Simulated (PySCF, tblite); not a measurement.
# C₅H₉BN₂: geometry, infrared bands and NMR shifts

Wanted: the infrared bands and NMR shifts of C₅H₉BN₂ (`C#C[C@@H]1C[C@H]1B(N)N`), by calculation.

Computed with tblite 0.8.0 and PySCF 2.14.0, with density-fitted response routines of our own, on a single molecule in the gas phase. Atoms are numbered from 0 throughout.

### 1 The starting structure

17 atoms, charge 0, multiplicity 1; geometry from: force field or distance geometry start.

Bonds of the start (Å): C0–C1 1.21, C1–C2 1.46, C2–C3 1.50, C3–C4 1.49, C4–B5 1.56, B5–N6 1.49, B5–N7 1.54, C4–C2 1.54, C0–H8 1.05, C2–H9 1.13, C3–H10 1.12, C3–H11 1.14, C4–H12 1.11, N6–H13 1.04, N6–H14 1.07, N7–H15 1.05, N7–H16 1.05.

### 2 Geometry optimisation with GFN2-xTB

Job settings and geometry (Å):

```
{"job": {"kind": "relax", "xc": "GFN2-xTB", "basis": "xTB"}, "charge": 0, "multiplicity": 1}
C      3.430400     0.867300    -0.093900
C      2.417000     0.299100     0.258900
C      1.232100    -0.421100     0.712200
C      0.628400    -1.444800    -0.197700
C      0.020900    -0.088000    -0.179000
B     -1.291000     0.260800     0.590200
N     -2.197500    -0.708800     1.270900
N     -1.696900     1.744900     0.596300
H      4.295900     1.368400    -0.425200
H      1.027700    -0.494500     1.818500
H      1.165300    -1.781800    -1.125900
H      0.041200    -2.315600     0.247300
H      0.229000     0.522100    -1.077500
H     -2.340400    -1.602400     0.748500
H     -3.138100    -0.215800     1.407900
H     -1.143000     2.231100    -0.152100
H     -2.687900     1.791200     0.240300
```

The run is started by

```bash
OMP_NUM_THREADS=1 python probes_run.py task.json out
```

This one command runs all jobs of the session in turn.

Output:

```text
step      E/eV     max force
  0    -606.14256    2.910
  1    -606.56923    2.791
  2    -606.56198    6.567
  3    -606.93428    1.473
  4    -607.00003    0.666
  5    -607.07934    0.752
  6    -607.12295    0.902
  7    -607.19844    0.562
  8    -607.24772    0.490
  9    -607.27554    0.349
 10    -607.28935    0.333
 11    -607.29876    0.324
 12    -607.30947    0.243
 13    -607.31927    0.166
 14    -607.32314    0.174
 15    -607.33024    0.181
 16    -607.33543    0.233
 17    -607.34040    0.180
 18    -607.34527    0.205
 19    -607.35132    0.218
 20    -607.35706    0.205
 21    -607.36140    0.192
 22    -607.36445    0.145
 23    -607.36679    0.114
 24    -607.36832    0.132
 25    -607.36932    0.071
 26    -607.37001    0.071
 27    -607.37079    0.068
 28    -607.37138    0.078
 29    -607.37191    0.056
 30    -607.37229    0.049
 31    -607.37281    0.071
 32    -607.37354    0.092
 33    -607.37443    0.090
 34    -607.37528    0.070
 35    -607.37610    0.084
 36    -607.37699    0.095
 37    -607.37792    0.108
 38    -607.37868    0.087
 39    -607.37922    0.054
 40    -607.37968    0.058
 41    -607.38016    0.070
 42    -607.38061    0.077
 43    -607.38095    0.049
 44    -607.38121    0.041
 45    -607.38145    0.038
 46    -607.38166    0.049
 47    -607.38182    0.037
 48    -607.38195    0.028
 49    -607.38207    0.034
 50    -607.38219    0.035
 51    -607.38230    0.034
 52    -607.38238    0.029
 53    -607.38245    0.022
 54    -607.38251    0.019
 55    -607.38257    0.021
 56    -607.38262    0.020
 57    -607.38267    0.021
 58    -607.38272    0.020
 59    -607.38278    0.024
 60    -607.38284    0.024
 61    -607.38291    0.021
 62    -607.38300    0.029
 63    -607.38310    0.034
 64    -607.38321    0.036
 65    -607.38332    0.031
 66    -607.38341    0.020
 67    -607.38347    0.017
 68    -607.38352    0.023
 69    -607.38359    0.027
 70    -607.38367    0.025
 71    -607.38376    0.027
 72    -607.38384    0.024
 73    -607.38392    0.027
 74    -607.38403    0.032
 75    -607.38415    0.030
 76    -607.38430    0.026
 77    -607.38445    0.032
 78    -607.38462    0.045
 79    -607.38481    0.046
 80    -607.38496    0.031
 81    -607.38506    0.026
 82    -607.38515    0.031
 83    -607.38527    0.039
 84    -607.38546    0.044
 85    -607.38564    0.031
 86    -607.38576    0.025
 87    -607.38583    0.026
 88    -607.38592    0.038
 89    -607.38610    0.045
 90    -607.38639    0.054
 91    -607.38678    0.058
 92    -607.38725    0.052
 93    -607.38770    0.080
 94    -607.38820    0.095
 95    -607.38863    0.051
 96    -607.38910    0.036
 97    -607.38932    0.050
 98    -607.38984    0.078
 99    -607.39044    0.080
100    -607.39116    0.082
101    -607.39118    0.101
102    -607.39224    0.054
103    -607.39265    0.067
104    -607.39325    0.053
105    -607.39376    0.056
106    -607.39452    0.055
107    -607.39513    0.115
108    -607.39615    0.184
109    -607.39698    0.085
110    -607.39836    0.076
111    -607.39940    0.066
112    -607.39996    0.108
113    -607.40060    0.089
114    -607.40103    0.054
115    -607.40161    0.061
116    -607.40192    0.106
117    -607.40226    0.090
118    -607.40259    0.059
119    -607.40313    0.046
120    -607.40359    0.051
121    -607.40420    0.062
122    -607.40452    0.046
123    -607.40467    0.024
124    -607.40477    0.018
125    -607.40487    0.021
126    -607.40493    0.019
127    -607.40498    0.019
128    -607.40504    0.015
129    -607.40509    0.013
130    -607.40512    0.011
131    -607.40514    0.011
132    -607.40515    0.009
```

Step by step: (not every step is listed) (the energy doesn't fall at every step)

| step | energy from step 0 (eV) | largest force (eV/Å) |
| --- | --- | --- |
| 0 | 0.0000 | 2.9100 |
| 1 | -0.4267 | 2.7908 |
| 2 | -0.4194 | 6.5668 |
| 3 | -0.7917 | 1.4729 |
| 4 | -0.8575 | 0.6657 |
| 5 | -0.9368 | 0.7524 |
| 6 | -0.9804 | 0.9020 |
| 7 | -1.0559 | 0.5619 |
| 8 | -1.1052 | 0.4898 |
| 19 | -1.2088 | 0.2175 |
| 30 | -1.2297 | 0.0491 |
| 41 | -1.2376 | 0.0702 |
| 52 | -1.2398 | 0.0295 |
| 63 | -1.2405 | 0.0337 |
| 74 | -1.2415 | 0.0322 |
| 85 | -1.2431 | 0.0309 |
| 96 | -1.2465 | 0.0357 |
| 107 | -1.2526 | 0.1155 |
| 118 | -1.2600 | 0.0594 |
| 127 | -1.2624 | 0.0190 |
| 128 | -1.2625 | 0.0148 |
| 129 | -1.2625 | 0.0135 |
| 130 | -1.2626 | 0.0108 |
| 131 | -1.2626 | 0.0112 |
| 132 | -1.2626 | 0.0095 |

Close pairs (by a distance rule), those that changed most:

| bond | before (Å) | after (Å) | change (Å) |
| --- | --- | --- | --- |
| B5–N7 | 1.539 | 1.404 | -0.134 |
| B5–N6 | 1.492 | 1.405 | -0.087 |
| N6–H14 | 1.071 | 1.004 | -0.067 |
| C3–H11 | 1.141 | 1.080 | -0.060 |
| N7–H16 | 1.054 | 1.004 | -0.050 |
| N7–H15 | 1.050 | 1.003 | -0.048 |
| C3–H10 | 1.124 | 1.081 | -0.043 |
| C2–H9 | 1.127 | 1.084 | -0.043 |

The final coordinates are the input of the step that follows.

### 3 Harmonic vibrations with GFN2-xTB

Job settings and geometry (Å):

```
{"job": {"kind": "ir", "xc": "GFN2-xTB", "basis": "xTB"}, "charge": 0, "multiplicity": 1}
C      3.564063     0.514229     0.199196
C      2.466466     0.073739     0.394538
C      1.154106    -0.446964     0.593076
C      0.531245    -1.288239    -0.481567
C      0.008872     0.102535    -0.242719
B     -1.398932     0.374616     0.410713
N     -1.942214    -0.509837     1.356883
N     -2.112831     1.526147     0.040662
H      4.526559     0.899688     0.042117
H      0.935878    -0.700926     1.624443
H      1.110517    -1.470933    -1.375347
H     -0.077478    -2.127935    -0.179065
H      0.330057     0.824651    -0.987386
H     -1.485141    -1.350304     1.658220
H     -2.834387    -0.369161     1.795226
H     -1.772214     2.192346    -0.626955
H     -3.011564     1.768377     0.417515
```

Output:

```text
mode    cm-1     km/mol
  1      45.6      0.22
  2      96.8      0.21
  3     131.4      0.36
  4     191.3      0.18
  5     227.4      0.13
  6     314.5      0.29
  7     350.7      0.19
  8     399.0      0.54
  9     437.8      2.50
 10     451.5     47.66
 11     456.3    366.34
 12     467.9      0.54
 13     503.2      0.11
 14     532.7     32.75
 15     633.6     18.61
 16     658.9     18.01
 17     733.9      1.07
 18     808.6      3.45
 19     836.8      1.27
 20     882.8     28.63
 21     914.3      1.24
 22     944.5      9.47
 23     996.4      1.68
 24    1047.7      5.78
 25    1062.9     10.32
 26    1090.8      4.89
 27    1123.1      0.14
 28    1234.3     26.43
 29    1239.3     64.55
 30    1295.2    159.16
 31    1383.2    196.94
 32    1402.3     71.60
 33    1469.7     11.29
 34    1542.0    201.24
 35    1545.3     51.19
 36    2281.7     35.36
 37    3019.1     10.43
 38    3027.5     64.42
 39    3075.7     41.56
 40    3084.8     52.84
 41    3397.9      1.98
 42    3516.3      1.35
 43    3519.4      2.95
 44    3558.3      0.73
 45    3564.3      6.51
```

Which atoms move in the most intense modes:

| cm⁻¹ | km/mol | atoms |
| --- | --- | --- |
| 456 | 366.3 | H14 22 %, H16 20 %, H15 20 %, H13 15 % |
| 1239 | 64.5 | H12 56 %, B5 18 % |
| 1295 | 159.2 | B5 35 %, C2 16 %, H9 14 % |
| 1383 | 196.9 | B5 53 % |
| 1402 | 71.6 | C4 21 %, C2 18 %, H10 15 %, B5 14 % |
| 1542 | 201.2 | H16 26 %, H15 24 %, N7 12 %, H14 12 % |
| 3028 | 64.4 | H12 76 %, H9 15 % |
| 3085 | 52.8 | H10 59 %, H11 28 % |

### 4 Shielding tensors: PBE0/pcSseg-1

The job, as its differences from that of step 3:

```diff
@@ -1,2 +1,2 @@
-{"job": {"kind": "ir", "xc": "GFN2-xTB", "basis": "xTB"}, "charge": 0, "multiplicity": 1}
+{"job": {"kind": "nmr", "xc": "PBE0", "basis": "pcSseg-1"}, "charge": 0, "multiplicity": 1}
 C      3.564063     0.514229     0.199196
```

Level: GIAO PBE0/pcSseg-1 NMR shielding, non-relativistic, gas phase.

Output:

```text
coarse grid: 14224 points
cycle   1  E = -329.7339520344  dE =  1.240e+00  |g| = 6.072e-01  |ddm| = 3.815e+00
cycle   2  E = -329.7237279222  dE =  1.022e-02  |g| = 6.689e-01  |ddm| = 1.152e+00
cycle   3  E = -329.8229918889  dE = -9.926e-02  |g| = 6.466e-02  |ddm| = 5.513e-01
cycle   4  E = -329.8238323105  dE = -8.404e-04  |g| = 2.274e-02  |ddm| = 7.529e-02
cycle   5  E = -329.8239463502  dE = -1.140e-04  |g| = 7.509e-03  |ddm| = 2.522e-02
cycle   6  E = -329.8239558648  dE = -9.515e-06  |g| = 4.062e-03  |ddm| = 8.284e-03
cycle   7  E = -329.8239599680  dE = -4.103e-06  |g| = 5.913e-04  |ddm| = 3.074e-03
final grid: 137584 points
cycle   8  E = -329.8653545295  dE = -5.182e-05  |g| = 1.003e-02  |ddm| = 7.515e-02
cycle   9  E = -329.8653462077  dE =  8.322e-06  |g| = 1.196e-02  |ddm| = 1.772e-02
cycle  10  E = -329.8653773502  dE = -3.114e-05  |g| = 1.156e-03  |ddm| = 8.816e-03
cycle  11  E = -329.8653776136  dE = -2.634e-07  |g| = 5.609e-04  |ddm| = 1.236e-03
cycle  12  E = -329.8653776857  dE = -7.208e-08  |g| = 1.609e-04  |ddm| = 5.074e-04
cycle  13  E = -329.8653776921  dE = -6.357e-09  |g| = 2.733e-05  |ddm| = 1.742e-04
cycle  14  E = -329.8653776922  dE = -1.365e-10  |g| = 1.143e-05  |ddm| = 2.719e-05
converged SCF energy = -329.8653776922

GIAO shielding tensors (ppm)
atom      isotropic    diamagn.    paramagn.     s11        s22        s33       span
  0 C      118.291     258.181    -139.890     42.425     50.777    261.671    219.247
  1 C       92.902     253.039    -160.137    -12.165     -5.046    295.917    308.082
  2 C      178.841     257.151     -78.310    149.640    165.157    221.725     72.085
  3 C      169.405     252.531     -83.126    142.963    164.171    201.081     58.118
  4 C      172.920     251.882     -78.962    133.912    169.511    215.336     81.424
  5 B       73.361     191.741    -118.380     51.576     56.445    112.062     60.486
  6 N      212.822     316.790    -103.968    166.289    219.020    253.157     86.868
  7 N      201.032     315.342    -114.310    150.530    202.029    250.538    100.008
  8 H       30.622      34.262      -3.640     24.919     25.227     41.720     16.801
  9 H       30.608      30.805      -0.197     22.645     30.141     39.037     16.392
 10 H       30.804      31.392      -0.589     25.238     27.538     39.635     14.396
 11 H       31.142      32.276      -1.134     25.165     28.782     39.480     14.315
 12 H       31.657      33.749      -2.092     24.952     30.674     39.345     14.393
 13 H       30.343      32.496      -2.153     23.064     30.936     37.030     13.965
 14 H       29.875      29.984      -0.109     23.415     26.570     39.641     16.226
 15 H       29.154      31.698      -2.544     23.014     27.409     37.039     14.025
 16 H       29.574      29.747      -0.174     23.342     26.238     39.141     15.799
```

Wall time 49 s (1 thread of Arm Neoverse N1, shared host); peak memory 0.82 GiB.

Shifts follow as δ = σ(reference) − σ, with reference shieldings (ppm) from runs at the same level and on the same kind of geometry: ¹H TMS 31.72, ¹³C TMS 186.9, ¹⁵N NH3 267.7, ¹¹B BF3·OEt2 100.1. The references are single molecules in the gas phase, so shifts against H2O, NH3, PH3, H3PO4 or CFCl3 are not on the usual liquid scales and can be off by tens of ppm. Atoms listed in one row are averaged.

| atoms | environment | σ (ppm) | δ (ppm) | δ scaled to CDCl3 |
| --- | --- | --- | --- | --- |
| C1 | alkyne carbon | 92.9 | 94.0 | 89.9 |
| C0 | terminal alkyne carbon | 118.3 | 68.6 | 65.1 |
| C3 | three-membered-ring carbon | 169.4 | 17.5 | 15.2 |
| C4 | three-membered-ring carbon | 172.9 | 14.0 | 11.8 |
| C2 | three-membered-ring carbon | 178.8 | 8.1 | 6.0 |
| H13, H14, H15, H16 | hydrogen on a nitrogen bonded to B | 29.74 | 1.98 | – |
| H9 | hydrogen on a three-membered-ring carbon | 30.61 | 1.11 | 1.15 |
| H8 | hydrogen on a terminal alkyne carbon | 30.62 | 1.09 | 1.14 |
| H10 | hydrogen on a three-membered-ring carbon | 30.80 | 0.91 | 0.97 |
| H11 | hydrogen on a three-membered-ring carbon | 31.14 | 0.57 | 0.65 |
| H12 | hydrogen on a three-membered-ring carbon | 31.66 | 0.06 | 0.16 |
| B5 | boron bonded to C, 2 N | 73.4 | 26.7 | – |
| N6, N7 | nitrogen bonded to B, 2 H | 206.9 | 60.8 | – |

The scaled column applies a straight-line fit of computed shieldings to shifts measured in CDCl3 (root-mean-square error 0.16 ppm for H, 1.9 ppm for C).

The run also stored atomic charges by several schemes (e):

| atoms | Mulliken | IAO | Hirshfeld | ESP fit |
| --- | --- | --- | --- | --- |
| C0 | -0.39 | -0.27 | -0.14 | -0.47 |
| C1 | 0.32 | -0.02 | -0.04 | 0.02 |
| C2 | -0.29 | -0.14 | -0.03 | -0.02 |
| C3 | -0.13 | -0.27 | -0.08 | -0.36 |
| C4 | -0.38 | -0.26 | -0.10 | -0.30 |
| B5 | 0.56 | 0.29 | 0.16 | 0.72 |
| N6, N7 | -0.48 | -0.59 | -0.27 | -1.07 |

Mayer bond orders: C0–C1 2.45, C1–C2 1.12, C2–C3 0.93, C3–C4 0.96, C4–B5 0.88, B5–N6 1.22, B5–N7 1.24, C4–C2 0.89.

Ring of atoms C2, C3, C4: NICS(0) -44.9, NICS(1) -8.7, NICS(1)zz -24.6 ppm (means of both faces).

In rings of three or four atoms NICS is ruled by the nearby σ bonds, so it says little on aromaticity.

### 5 Results

| quantity | value |
| --- | --- |
| strongest single infrared mode (GFN2-xTB) | 456 cm⁻¹, 366 km/mol |
| zero-point energy (GFN2-xTB) | 85.1 kcal/mol |
| ¹³C shifts against TMS (PBE0/pcSseg-1) | 94.0, 68.6, 17.5, 14.0, 8.1 ppm |
| ¹H shifts against TMS (PBE0/pcSseg-1, means over atoms taken as alike) | 1.98, 1.11, 1.09, 0.91, 0.57, 0.06 ppm |
| ¹¹B shifts against BF3·OEt2 (PBE0/pcSseg-1) | 26.7 ppm |
| ¹⁵N shifts against NH3 (PBE0/pcSseg-1, means over atoms taken as alike) | 60.8 ppm |

In words: Relaxing lowered the energy by 1.263 eV in 132 steps; the close pair that moved most is B5–N7, from 1.539 to 1.404 Å. All 45 modes are real, so the xTB geometry is a minimum. The strongest single mode, at 456 cm⁻¹, is spread over several atoms, H14, H16, H15, H13 among them. Unscaled tight-binding wavenumbers are off by several per cent, some by more. Its intensities can rank the bands wrongly. At PBE0/pcSseg-1: The widest tensor belongs to C1: span 308 ppm, with a paramagnetic part of -160 ppm.
